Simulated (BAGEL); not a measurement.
# AlGeH4F (SMILES [F][AlH][GeH3]): a chain of runs

We compute the energy (HF/6-31G*), then a single-point energy (NEVPT2(2,2)/6-31G*) of AlGeH4F. 

The calculation is run with BAGEL 1.2.2.

2 further runs of the same task are left out: 2 set aside as unsound or not needed.

**1. The molecule**

AlGeH4F: 7 atoms, total charge 0, spin state singlet. As SMILES, `[F][AlH][GeH3]`. The Al2–H4 distance was set to 2.529 Å, away from the relaxed value. At this shape a bond of the SMILES string is far longer than usual.

Bond lengths: F1–Al2 1.652 Å, Al2–Ge3 2.469 Å, Ge3–H5 1.542 Å, Ge3–H6 1.538 Å, Ge3–H7 1.540 Å. Angles: F1–Al2–Ge3 116.9°, Al2–Ge3–H5 110.5°, Al2–Ge3–H6 112.6°, Al2–Ge3–H7 111.5°, H5–Ge3–H6 107.3°, H5–Ge3–H7 106.7°, H6–Ge3–H7 107.9°.

**2. A single-point energy at HF/6-31G(d) (density fitting with svp-jkfit, spherical functions) (run 1)**

File job.json:

```json
{ "bagel" : [

{
  "title" : "molecule",
  "basis" : "6-31gs.json",
  "df_basis" : "svp-jkfit",
  "angstrom" : true,
  "geometry" : [
    { "atom" : "F", "xyz" : [      -2.419293,      -0.688133,       1.010015 ] },
    { "atom" : "Al", "xyz" : [      -0.908793,      -0.527433,       0.360115 ] },
    { "atom" : "Ge", "xyz" : [       0.010907,       1.759967,       0.228415 ] },
    { "atom" : "H", "xyz" : [       0.204000,      -2.659900,      -0.422600 ] },
    { "atom" : "H", "xyz" : [      -0.321593,       2.398867,      -1.134485 ] },
    { "atom" : "H", "xyz" : [      -0.553693,       2.686667,       1.318315 ] },
    { "atom" : "H", "xyz" : [       1.546007,       1.759867,       0.355815 ] }
  ]
},

{
  "title" : "hf"
},

{
  "title" : "print",
  "file" : "orbitals.molden",
  "orbitals" : true
}

]}
```

The basis set 6-31G* is read from a file made from the Basis Set Exchange's data (not shown).

On the command line:

```bash
$ BAGEL_NUM_THREADS=1 BAGEL job.json > job.out
```

Output:

```text
* using 1 threads per process

  ===============================================================
  ===============================================================

  *** Geometry ***

  { "atom" : "F", "xyz" : [     -4.571801,     -1.300383,      1.908652 ] },
  { "atom" : "Al", "xyz" : [     -1.717370,     -0.996704,      0.680519 ] },
  { "atom" : "Ge", "xyz" : [      0.020611,      3.325856,      0.431642 ] },
  { "atom" : "H", "xyz" : [      0.385504,     -5.026483,     -0.798598 ] },
  { "atom" : "H", "xyz" : [     -0.607723,      4.533202,     -2.143866 ] },
  { "atom" : "H", "xyz" : [     -1.046328,      5.077065,      2.491254 ] },
  { "atom" : "H", "xyz" : [      2.921530,      3.325667,      0.672393 ] },

  Number of auxiliary basis functions:      543

  Since a DF basis is specified, we compute 2- and 3-index integrals:
    o Being stored without compression. Storage requirement is 0.023 GB

  Number of basis functions:       72
  Number of electrons      :       58

    * METHOD: MOLECULE                             0.33

  *** RHF ***

  === Nuclear Repulsion ===
   221.0018802196

      * DIIS with orbital gradients will be used.

  === RHF iteration (6-31gs.json) ===
      0      -2418.54214677          0.01873838           0.09
      1      -2418.65066622          0.01303847           0.09
      2      -2418.71456046          0.00132339           0.09
      3      -2418.71641502          0.00024171           0.09
      4      -2418.71647937          0.00005388           0.09
      5      -2418.71648326          0.00001896           0.09
      6      -2418.71648345          0.00000752           0.09
      7      -2418.71648349          0.00000143           0.09
      8      -2418.71648349          0.00000048           0.09
      9      -2418.71648349          0.00000020           0.09
     10      -2418.71648349          0.00000004           0.09
     11      -2418.71648349          0.00000001           0.09
    * SCF iteration converged.

    * Permanent dipole moment:
           (   -0.202333,    -0.921259,    -0.051510) a.u.

    * METHOD: HF                                   1.31

    * METHOD: PRINT                                0.01

  ===============================================================
```

Run time: 1.8 s. Hardware: 1 thread of Arm Neoverse V1, shared host; peak memory 0.18 GiB.

**3. The energy at NEVPT2(2,2)/6-31G(d) (density fitting with svp-jkfit, spherical functions) (run 2)**

File input.json:

```json
{ "bagel": [

{
  "title": "molecule",
  "basis": "6-31gs.json",
  "df_basis": "svp-jkfit",
  "angstrom": true,
  "geometry": [
    { "atom": "F", "xyz": [      -2.419293,      -0.688133,       1.010015 ] },
    { "atom": "Al", "xyz": [      -0.908793,      -0.527433,       0.360115 ] },
    { "atom": "Ge", "xyz": [       0.010907,       1.759967,       0.228415 ] },
    { "atom": "H", "xyz": [       0.204000,      -2.659900,      -0.422600 ] },
    { "atom": "H", "xyz": [      -0.321593,       2.398867,      -1.134485 ] },
    { "atom": "H", "xyz": [      -0.553693,       2.686667,       1.318315 ] },
    { "atom": "H", "xyz": [       1.546007,       1.759867,       0.355815 ] }
  ]
},

{ "title": "hf" },

{ "title": "casscf", "nstate": 1, "nact": 2, "nclosed": 28, "active": [29, 31], "maxiter": 200, "natocc": true },

{ "title": "nevpt2", "nstate": 1, "nact": 2, "nclosed": 28, "active": [29, 31], "maxiter": 200, "natocc": true, "ncore": 15 },

{ "title": "print", "file": "orbitals.molden", "orbitals": true }

]}
```

The basis set 6-31G* is read from a file made from the Basis Set Exchange's data (not shown).

On the command line:

```bash
$ BAGEL_NUM_THREADS=1 BAGEL input.json > input.out
```

Output:

```text
* using 1 threads per process

  ===============================================================
  ===============================================================

  *** Geometry ***

  { "atom" : "F", "xyz" : [     -4.571801,     -1.300383,      1.908652 ] },
  { "atom" : "Al", "xyz" : [     -1.717370,     -0.996704,      0.680519 ] },
  { "atom" : "Ge", "xyz" : [      0.020611,      3.325856,      0.431642 ] },
  { "atom" : "H", "xyz" : [      0.385504,     -5.026483,     -0.798598 ] },
  { "atom" : "H", "xyz" : [     -0.607723,      4.533202,     -2.143866 ] },
  { "atom" : "H", "xyz" : [     -1.046328,      5.077065,      2.491254 ] },
  { "atom" : "H", "xyz" : [      2.921530,      3.325667,      0.672393 ] },

  Number of auxiliary basis functions:      543

[... 21 lines left out ...]
    * SCF iteration converged.
[... 1 line left out ...]
    * Permanent dipole moment:
[... 27 lines left out ...]
    * Second-order optimization converged. *

     guess   0:   closed 1.                   open ..

  === FCI iteration ===

      0  0     -2418.71387169     6.73e-02      0.00
      1  0     -2418.75169556     7.33e-03      0.00
      2  0 *   -2418.75227771     1.06e-15      0.00

     * ci vector, state   0, <S^2> = 0.0000
       2.     0.9614766046
       .2    -0.2748867747

    * METHOD: CASSCF                               5.40

    * freezing 15 orbitals

  === DF-NEVPT2 calculation ===

    * 3-index integral transformation done
    * assembly done

      NEVPT2 correlation energy:   -0.4588438749      0.11

          (+0)     -0.4404180880
          (+0)'    -0.0022666479
          (+1)     -0.0069115644
          (+1)'    -0.0000000000
          (+2)     -0.0002011104
          (-1)     -0.0080314768
          (-1)'     0.0000000000
          (-2)     -0.0010149874

      NEVPT2 total energy:       -2419.2111215817

    * METHOD: NEVPT2                               0.26

    * METHOD: PRINT                                0.01

  ===============================================================
```

It took 7.5 s on 1 thread of Arm Neoverse V1, shared host; peak memory 0.18 GiB.

**4. Results**

| quantity | value |
| --- | --- |
| run 1, HF/6-31G*: total energy | -2418.71648 Eh |
| run 1, HF/6-31G*: dipole moment | 2.40 D |
| run 1, HF/6-31G*: HOMO energy | -9.13 eV |
| run 1, HF/6-31G*: LUMO energy | 0.73 eV |
| run 1, HF/6-31G*: HOMO–LUMO gap | 9.87 eV |
| run 2, NEVPT2(2,2)/6-31G*: total energy | -2419.21112 Eh |
